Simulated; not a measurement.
# Mg: single point and relaxing cell and atoms, part 2 of 3

Aim: for Mg, 3 runs in a chain (single point and relaxing cell and atoms).

unnamed code; DFT HSE06+D3(BJ), scalar-relativistic, plane waves, PAW, and further levels as typed in the inputs.

## 3. Relaxing cell and atoms: HSE06, mesh 9×9×6

input.yaml reads:

```yaml
crystal:
  lattice:
    - [3.194734, 0.0, 0.0]
    - [-1.597367, 2.766721, 0.0]
    - [0.0, 0.0, 5.190056]
  atoms:
    - { symbol: Mg, position: [0.333333, 0.666667, 0.25] }
    - { symbol: Mg, position: [0.666667, 0.333333, 0.75] }
scf:
  occupations: { method: gaussian, width: 0.1 }
output:
  forces: true
  stress: true
  eigenvalues: true
hamiltonian:
  xc: hse06
kpoints:
  mp_grid: { grid: [9, 9, 6] }
relax:
  f_tol: 0.01
  adjacent_minimum: "off"
  cell: { stress_tol: 0.05 }
```

Run with:

```
$ dft run input.yaml --threads 4 --pin off --max-ram 10240MiB --backend cpu --events-out ev --progress --plain --runs-dir out
```

Standard output:

```text
Warning: the atoms were moved onto the symmetric positions of the space group found under crystal.symmetry.tolerance 1.0e-5 (fractional; no operation is sought that the atoms, as they stand in a round, miss by more than twice it, and no atom is moved by as much as it), and the run uses the moved positions. Before a round's move an operation carried an atom to 3.19e-6 Å from where it should land, the largest such distance. Atom 0 (counting from 0) moved farthest, by 1.84e-6 Å; the longest move in fractions of the cell, of whichever atom, is 0.04 of the tolerance, in 1 round. To run the atoms as typed, lower crystal.symmetry.tolerance until the operations that they miss are no longer found, or set crystal.symmetry.detect: false (a key that needs symmetry detection or time reversal refuses this as the deck is read). The positions used, in the order of the run's atom list: position: [0.3333333333333333, 0.6666666666666666, 0.25]; position: [0.6666666666666666, 0.3333333333333333, 0.75]; The lattice was moved too: crystal.lattice keeps the space group found at crystal.symmetry.tolerance 1.0e-5 only nearly: the operation that it misses by the most changes a squared length by the fraction 1.24e-7. The run uses the lattice that is a stretch of the typed one, with no rotation, onto the one that keeps every operation to a double's rounding (on a very oblique basis the stretch itself rounds by more); the deck's lattice vector that moved farthest moved by 1.14e-7 Å. To run the lattice as typed, set crystal.symmetry.tolerance under 1.23e-7, the least fraction by which an operation that the lattice misses changes a squared length (the same key also sets how far an atom may lie from its image, so lowering it can lose operations that the atoms keep only within it), or set crystal.symmetry.detect: false, as for the atoms. crystal.lattice made exact, in Å and degrees: [[3.1947341141225927, 0.0, 0.0], [-1.5973670570612963, 2.766720901166939, 0.0], [0.0, 0.0, 5.190056]]. Pasted over the deck's crystal.lattice, beside positions in fractional coordinates, it runs the same cell (given as lengths and angles, that cell in the form's own orientation, a rigid turn of the misfit's size from the one run here, for which a checkpoint.post_process_only pass over this run's state can be refused: where this run relaxes nothing, give such a pass this deck's own crystal.lattice, as typed; behind a relaxation, as crystal.lattice, the state's own cell, identity.cell in its checkpoint.json), and a matrix so pasted ends this notice, except on a very skew basis of the lattice, where the rounding of the pasted numbers themselves can read as a misfit: the cell is then moved again, and that move is told again. The lattice as run is in this notice's lattice.as_run_ang field (Run.prep()["deck_notices"] in Python, the deck_notice line of an events file, deck_notices of dft run --dry-run=json, or deck_notices in record.json in the deck's checkpoint.write directory).
Warning: RAYON_NUM_THREADS=4 ignored (pool sized by the plan → 4); use --threads N
Engine: dft, x86_64-unknown-linux-gnu
Pseudopotentials: kind: paw
Pseudopotential: Mg, paw, valence charge 10, recommended cutoff 420 eV (normal), Mg.paw
Functional definition: HSE06
  parameter a = 0.25
  parameter omega = 0.11/bohr
  exchange = pbe_x - a*pbe_x_sr(omega) + a*exact_x_sr(omega)
  correlation = pbe_c
Crystal: 2 atoms, lattice volume = 45.875 Å³
Basis set: ecut = 420 eV, 917 PW (Γ), exchange–correlation on 48×48×72 points (8 copies of the dense FFT grid, shifted against one another)
Bands: 14, of which v1, the nominal top of the filled ones, is band 10 counted from 1 (9 counted from 0)
Symmetry: 24 space group operations
Space group: P63/mmc (ITA 194), of the structure as read, at distance tolerance 3.6e-5 Å
k-points: 48 of 486
Non-local potential: Mg, projectors of the file, l = 0: 3, l = 1: 2, l = 2: 1
PAW form: soft (Blöchl's): semilocal exchange-correlation on the pseudo side does not see the compensation charge
PAW frozen core: Mg, regenerated for the run's functional, and the local potential with it (the file was generated under x = pbe(κ = 0.804, μ = 0.2195149727645171), c = pbe(β = 0.06672455060314922))
PAW one-centre angular grid: Mg, 110 points (default); XC on 96 Gauss nodes
Initial density: superposition of atomic densities (neutral atoms: chi_scale 0, normalization atom), corrected by the library's trained network
Initial wavefunctions: pseudopotential atomic-orbital guess
Functional: x = pbe(κ = 0.804, μ = 0.2195149727645171), c = pbe(β = 0.06672455060314922), warm-up for x = pbe(κ = 0.804, μ = 0.2195149727645171) + 0.25 (exact − pbe) at short range (hse, ω = 0.20786987370883472 Å⁻¹), c = pbe(β = 0.06672455060314922); HSE06 as pw.x's `hse` composes it (authors' and Libxc's form: `xc: wpbeh`)
SCF iter   1: F=—  HF=-3847.596216 eV  |F-HF|=—  |Δ(HF+E_count)|=         —  Δρ=9.98e-4  dr2=5.78e-4  ethr=1.77e-3  ⟨swp⟩=11.9  Hψ=3536  notcnv=1
preconditioner: auto → none  [metal: Δε(μ)=0.078 eV  Ē_g=6.926 eV  σ=0.100 eV  W_gap=0.41  n_scr=8 (ndim 8)  ℏωp=11.0 eV  f_vac=0.000  D(μ)=1.15/eV (n_scr^D=2)  sad-step TF]
SCF iter   2: F=—  HF=-3847.596277 eV  |F-HF|=—  |Δ(HF+E_count)|=   6.18e-5  Δρ=6.98e-4  dr2=2.96e-4  ethr=2.89e-6  ⟨swp⟩=3.3  Hψ=1492  notcnv=0  defer=7
iter 3 solved again at ethr=4.72e-8 eV; its pass at ethr=1.48e-6 eV (dr2=9.44e-6 eV) is discarded
SCF iter   3: F=—  HF=-3847.596264 eV  |F-HF|=—  |Δ(HF+E_count)|=   1.30e-5  Δρ=1.16e-4  dr2=9.01e-6  ethr=4.72e-8  ⟨swp⟩=2.6  Hψ=2376  notcnv=0  defer=2
SCF iter   4: F=—  HF=-3847.596263 eV  |F-HF|=—  |Δ(HF+E_count)|=   1.25e-6  Δρ=1.52e-5  dr2=3.81e-8  ethr=4.50e-8  ⟨swp⟩=2.0  Hψ=1162  notcnv=0  defer=1
SCF iter   5: F=—  HF=-3847.596263 eV  |F-HF|=—  |Δ(HF+E_count)|=   3.02e-8  Δρ=2.70e-6  dr2=1.02e-9  ethr=1.90e-10  ⟨swp⟩=4.0  Hψ=2091  notcnv=0
SCF iter   6: F=—  HF=-3847.596263 eV  |F-HF|=—  |Δ(HF+E_count)|=  3.16e-10  Δρ=7.79e-7  dr2=6.77e-11  ethr=5.11e-12  ⟨swp⟩=3.0  Hψ=1522  notcnv=0  defer=1
SCF iter   7: F=-3847.596263 eV  HF=-3847.596263 eV  |F-HF|=4.55e-13  |Δ(HF+E_count)|=  5.46e-11  Δρ=2.62e-8  dr2=1.45e-13  ethr=1.00e-12  ⟨swp⟩=2.0  Hψ=1159  notcnv=0
SCF 1 converged in 7 iterations: F = -3847.596263 eV  dr2 = 1.45e-13
Initial density: handed on by an earlier stage of this run
Initial wavefunctions: those handed on with the density
Functional: x = pbe(κ = 0.804, μ = 0.2195149727645171) + 0.25 (exact − pbe) at short range (hse, ω = 0.20786987370883472 Å⁻¹), c = pbe(β = 0.06672455060314922); HSE06 as pw.x's `hse` composes it (authors' and Libxc's form: `xc: wpbeh`)
Exchange kernel: α = 0.2500, screened, ω = 0.2079 Å⁻¹, Wigner–Seitz truncation, v(0) = 1046.9252 eV·Å³, q-mesh 9×9×6, nearest image of the exchange supercell L = 28.75 Å, pair-density grid 15×15×24, without the augmentation charges, whose exchange is taken in its separable form by FFT convolution over the k-point mesh (sized by the pseudopotential files, 20×20×36 at the most), smooth part of the exact exchange by density-matrix convolution
Frozen-core exchange: fock
iter 1 solved again at ethr=1.16e-5 eV; its pass at ethr=1.00e-1 eV (dr2=2.31e-3 eV) is discarded
SCF iter   1: F=—  HF=-3848.135817 eV  |F-HF|=—  |Δ(HF+E_count)|=         —  Δρ=3.99e-3  dr2=2.77e-3  ethr=1.16e-5  ⟨swp⟩=4.4  Hψ=3572  notcnv=0
preconditioner: auto → none  [metal: Δε(μ)=0.020 eV  Ē_g=7.788 eV  σ=0.100 eV  W_gap=0.11  n_scr=8 (ndim 8)  ℏωp=11.0 eV  f_vac=0.000  D(μ)=1.04/eV (n_scr^D=2)]
SCF iter   2: F=—  HF=-3848.132622 eV  |F-HF|=—  |Δ(HF+E_count)|=   3.19e-3  Δρ=1.09e-3  dr2=4.56e-4  ethr=1.16e-5  ⟨swp⟩=3.0  Hψ=1541  notcnv=0
SCF iter   3: F=—  HF=-3848.134526 eV  |F-HF|=—  |Δ(HF+E_count)|=   1.90e-3  Δρ=4.67e-4  dr2=6.73e-5  ethr=1.11e-6  ⟨swp⟩=4.0  Hψ=1537  notcnv=0
SCF iter   4: F=—  HF=-3848.134497 eV  |F-HF|=—  |Δ(HF+E_count)|=   2.94e-5  Δρ=9.22e-5  dr2=1.07e-5  ethr=2.86e-7  ⟨swp⟩=3.0  Hψ=1513  notcnv=0
SCF iter   5: F=-3848.134533 eV  HF=-3848.134533 eV  |F-HF|=8.36e-8  |Δ(HF+E_count)|=   3.56e-5  Δρ=4.08e-5  dr2=1.59e-6  ethr=1.93e-8  ⟨swp⟩=3.4  Hψ=1313  notcnv=0
SCF 2 stopped early in 5 iterations: F = -3848.134533 eV  dr2 = 1.59e-6
hybrid outer 1: dexx = +2.252e-3 eV, tail = 3.39e-5 eV
Exchange kernel: α = 0.2500, screened, ω = 0.2079 Å⁻¹, Wigner–Seitz truncation, v(0) = 1046.9252 eV·Å³, q-mesh 9×9×6, nearest image of the exchange supercell L = 28.75 Å, pair-density grid 15×15×24, without the augmentation charges, whose exchange is taken in its separable form by FFT convolution over the k-point mesh (sized by the pseudopotential files, 20×20×36 at the most), smooth part of the exact exchange by density-matrix convolution
Frozen-core exchange: fock
SCF iter   1: F=—  HF=-3848.134350 eV  |F-HF|=—  |Δ(HF+E_count)|=         —  Δρ=3.94e-5  dr2=4.57e-7  ethr=8.49e-7  ⟨swp⟩=4.5  Hψ=1643  notcnv=0
preconditioner: auto → none  [metal: Δε(μ)=0.067 eV  Ē_g=7.798 eV  σ=0.100 eV  W_gap=0.34  n_scr=8 (ndim 8)  ℏωp=11.0 eV  f_vac=0.000  D(μ)=1.05/eV (n_scr^D=2)]
SCF iter   2: F=—  HF=-3848.134350 eV  |F-HF|=—  |Δ(HF+E_count)|=   1.17e-7  Δρ=7.94e-6  dr2=4.61e-8  ethr=2.04e-9  ⟨swp⟩=3.9  Hψ=1808  notcnv=0
SCF iter   3: F=—  HF=-3848.134350 eV  |F-HF|=—  |Δ(HF+E_count)|=   1.47e-7  Δρ=4.55e-6  dr2=5.94e-9  ethr=6.82e-11  ⟨swp⟩=4.0  Hψ=1942  notcnv=0
SCF iter   4: F=—  HF=-3848.134350 eV  |F-HF|=—  |Δ(HF+E_count)|=   5.39e-9  Δρ=1.01e-6  dr2=4.43e-10  ethr=2.73e-11  ⟨swp⟩=3.0  Hψ=1606  notcnv=0
SCF iter   5: F=-3848.134350 eV  HF=-3848.134350 eV  |F-HF|=6.82e-11  |Δ(HF+E_count)|=   1.66e-9  Δρ=4.23e-7  dr2=1.33e-10  ethr=1.00e-12  ⟨swp⟩=3.1  Hψ=1259  notcnv=0
SCF 3 stopped early in 5 iterations: F = -3848.134350 eV  dr2 = 1.33e-10
hybrid outer 2: dexx = +1.353e-7 eV, tail = 1.00e-8 eV, Δε = 2.78e-3 eV (about 1.06e-4 eV left of the loop's levels)
Exchange kernel: α = 0.2500, screened, ω = 0.2079 Å⁻¹, Wigner–Seitz truncation, v(0) = 1046.9252 eV·Å³, q-mesh 9×9×6, nearest image of the exchange supercell L = 28.75 Å, pair-density grid 15×15×24, without the augmentation charges, whose exchange is taken in its separable form by FFT convolution over the k-point mesh (sized by the pseudopotential files, 20×20×36 at the most), smooth part of the exact exchange by density-matrix convolution
Frozen-core exchange: fock
SCF iter   1: F=—  HF=-3848.134350 eV  |F-HF|=—  |Δ(HF+E_count)|=         —  Δρ=7.32e-7  dr2=1.78e-10  ethr=2.50e-10  ⟨swp⟩=6.6  Hψ=1901  notcnv=0
SCF iter   2: F=-3848.134350 eV  HF=-3848.134350 eV  |F-HF|=7.28e-12  |Δ(HF+E_count)|=  5.28e-11  Δρ=1.36e-7  dr2=9.24e-12  ethr=1.00e-12  ⟨swp⟩=4.0  Hψ=1894  notcnv=0
SCF 4 converged in 2 iterations: F = -3848.134350 eV  dr2 = 9.24e-12
  Residual-converged pass: ⟨swp⟩=4.0  Hψ=1762  notcnv=0  max |occ|·‖R‖ = 9.9e-9 eV (tolerance 1.0e-8 eV)  dr2=9.32e-12  dr2_onsite=3.20e-12  max |Δocc| = 4.3e-13
hybrid outer 3: dexx = +1.497e-10 eV, tail = 2.63e-11 eV, Δε = 2.81e-5 eV (about 3.72e-6 eV left of the loop's levels)
relax step   1: F+E_penalty+E_count = -3848.13435017 eV  Δ(F+E_penalty+E_count) = +0.000e0 eV  max|allowed force component| = 2.313e-18 eV/Å  Δτ_max = 0.0000 Å  P = -0.049 GPa  Ω = 45.875 Å³  (19 SCF iters, accepted)
[... 30 lines left out ...]
relax step   2: F+E_penalty+E_count = -3848.13492587 eV  Δ(F+E_penalty+E_count) = -5.757e-4 eV  max|allowed force component| = 6.708e-17 eV/Å  Δτ_max = 0.0000 Å  P = +0.018 GPa  Ω = 45.824 Å³  energy of the carried Pulay correction = +1.391e-6 eV  (12 SCF iters, accepted)
[... 32 lines left out ...]
relax step   3: F+E_penalty+E_count = -3848.13528242 eV  Δ(F+E_penalty+E_count) = -3.565e-4 eV  max|allowed force component| = 4.857e-17 eV/Å  Δτ_max = 0.0000 Å  P = -0.093 GPa  Ω = 45.980 Å³  energy of the carried Pulay correction = -2.442e-6 eV  (13 SCF iters, accepted)
[... 32 lines left out ...]
relax step   4: F+E_penalty+E_count = -3848.13550065 eV  Δ(F+E_penalty+E_count) = -2.182e-4 eV  max|allowed force component| = 7.170e-17 eV/Å  Δτ_max = 0.0000 Å  P = +0.029 GPa  Ω = 45.827 Å³  energy of the carried Pulay correction = +1.640e-6 eV  (13 SCF iters, accepted)
[... 31 lines left out ...]
relax step   5: F+E_penalty+E_count = -3848.13552676 eV  Δ(F+E_penalty+E_count) = -2.611e-5 eV  max|allowed force component| = 3.932e-17 eV/Å  Δτ_max = 0.0000 Å  P = +0.005 GPa  Ω = 45.854 Å³  energy of the carried Pulay correction = +8.902e-7 eV  (13 SCF iters, accepted)
[... 20 lines left out ...]
relax step   6: F+E_penalty+E_count = -3848.13552603 eV  Δ(F+E_penalty+E_count) = +7.338e-7 eV  max|allowed force component| = 3.932e-17 eV/Å  Δτ_max = 0.0000 Å  P = +0.005 GPa  Ω = 45.854 Å³  stress off target by 4.93e-2 GPa  SCF on the basis re-selected at this cell (its energy is not comparable with the rows above)  (7 SCF iters)
basis re-selected at this cell: Δ(F+E_penalty+E_count) = +7.338e-7 eV, ΔP = -0.000 GPa vs the last step (what re-selecting the basis moved, of the pressure what is left beyond the Pulay correction that the steps carried, after the strain that the cell walked since its last selection, with what the two solves' SCF thresholds leave and, on support functions, any second-order correction that the steps lacked; it is no measure of the basis error at this ecutwfc). This SCF's stress stands 4.93e-2 GPa from its target on what of the cell is left free (relax.cell.stress_tol is 5.00e-2 GPa) and its largest allowed force component is 3.93e-17 eV/Å (relax.f_tol is 1.00e-2 eV/Å): within both
hybrid SCF converged: 2 outer / 7 inner (+0 warm-up), last move |dexx| = 1.90e-12 eV, tail = 4.64e-12 eV
Stability not checked: this state was not tested for a lower state beside it, because the functional holds exact exchange (a hybrid, or Hartree-Fock), whose exchange loop this test does not read (fock_operator; see scf.lower_state_search)
Free energy (F): -3848.135526 eV
Frozen-core exchange: fock
Harris-Foulkes:  -3848.135526 eV  (|F-HF|=0.00e0)
Internal energy: -3848.131746 eV  (E = F + TS)
E sigma→0 (E₀):  -3848.133636 eV
Entropy (-TS):   -0.003780 eV (-1.890 meV/atom)
Fermi energy:    5.508123 eV
--- Per-component energies (eV) ---
  E_band       = -782.216101
  E_kinetic    = 149.690787
  E_local      = -3241.103152  (includes V_loc(G=0)·N_el)
  E_nonlocal   = 190.020543
  E_hartree    = 1158.564773
  E_xc         = -46.800795
  E_vxc        = -59.544440  (∫ρ·V_xc dr)
  E_exx        = -101.836087  (= α·E_x^exact, valence–valence)
  E_paw        = -492.817751  (= ΣΔE_a)
  E_vpaw       = 65.262820  (= ΣTr[D̂ρ^β])
  E_aug_tail   = -0.000007  (compensation charges beyond the density's cutoff)
  E_ewald      = -1463.780295
  E_core_change = -0.069762  (= ΣΔE_core)
  E_smearing   = -0.003780  (= −TS)
  E_closure    = -0.000000  (closes the sum)
  Σ components = -3848.135526   (vs F -3848.135526, Δ=0.00e0)
--- Forces (eV/Å), atoms counted from 1 ---
  atom   1  Mg    -0.00000000    -0.00000000     0.00000000
  atom   2  Mg     0.00000000     0.00000000    -0.00000000
  max |Σ_I F_I| component: 4.63e-18 eV/Å
--- Stress (GPa, compression-positive) ---
        0.032621      -0.000000       0.000000
       -0.000000       0.032621       0.000000
        0.000000       0.000000      -0.049270
  P = ⅓ Tr σ = 0.0053 GPa (0.053 kbar)
--- Band table (eV; the first three rows and the last of 48) ---
  k-point 0: bands = ["-75.8537", "-75.8501", "-40.7543", "-40.7235", "-40.7235", "-40.7198", "-40.7184", "-40.7184", "-2.3727", "3.8446", "4.5489", "17.1527", "17.1527", "17.2782"]
  k-point 1: bands = ["-75.8534", "-75.8503", "-40.7520", "-40.7232", "-40.7232", "-40.7221", "-40.7187", "-40.7187", "-2.1877", "2.1984", "6.4745", "17.1550", "17.2828", "17.2828"]
  k-point 2: bands = ["-75.8528", "-75.8510", "-40.7457", "-40.7285", "-40.7222", "-40.7222", "-40.7197", "-40.7197", "-1.6336", "0.5706", "8.9361", "14.4135", "17.6402", "17.6402"]
  k-point 47: bands = ["-75.8498", "-75.8498", "-40.7452", "-40.7452", "-40.7360", "-40.7360", "-40.7247", "-40.7247", "5.7693", "5.7693", "6.4161", "6.4161", "7.4216", "7.4216"]
--- Relaxed structure (5 steps of the walk, 5 accepted, 1 SCFs on fresh bases) ---
  F+E_penalty+E_count = -3848.13552603 eV   max|allowed force component| = 3.932e-17 eV/Å   (the final SCF, on the basis selected at the relaxed cell)
  cell:  # Å, volume = 45.8536 Å³
    - [3.2182470899816864, 0.0, 0.0]
    - [-1.6091235449908432, 2.7870837355794844, 0.0]
    - [0.0, 0.0, 5.112156508735928]
  atoms:
    - { symbol: Mg, position: [0.3333333333333333, 0.6666666666666666, 0.25] }
    - { symbol: Mg, position: [0.6666666666666666, 0.3333333333333333, 0.7500000000000001] }
```

It took 98 s on 4 threads of Intel Xeon Platinum 8259CL at 2.50GHz (Skylake/Cascade Lake), shared host; peak memory 1.6 GiB.

The steps of the relaxation:

| step | energy from step 1 (eV/cell) | largest force component (eV/Å) | pressure (GPa) | volume (Å³) |
| --- | --- | --- | --- | --- |
| 1 | 0.0000 | 0.0000 | -0.05 | 45.87 |
| 2 | -0.0006 | 0.0000 | 0.02 | 45.82 |
| 3 | -0.0009 | 0.0000 | -0.09 | 45.98 |
| 4 | -0.0012 | 0.0000 | 0.03 | 45.83 |
| 5 | -0.0012 | 0.0000 | 0.01 | 45.85 |
| 6 | -0.0012 | 0.0000 | 0.01 | 45.85 |

Step 1 is the start. Step 6 repeats the geometry before it on a plane-wave basis chosen anew for that cell, so its energy need not be comparable with the rows above.

|  | before | after | change |
| --- | --- | --- | --- |
| a (Å) | 3.195 | 3.218 | +0.7 % |
| b (Å) | 3.195 | 3.218 | +0.7 % |
| c (Å) | 5.190 | 5.112 | -1.5 % |
| volume (Å³/atom) | 22.94 | 22.93 | 0.0 % |
| shortest distance (Å) | 3.184 | 3.160 | -0.7 % |
| space group (0.01 Å) | P6_3/mmc | P6_3/mmc | same |

The run keeps the 24 symmetry operations of the start, so it could not have lowered the symmetry.

(Part 2 of 3 ends here.)
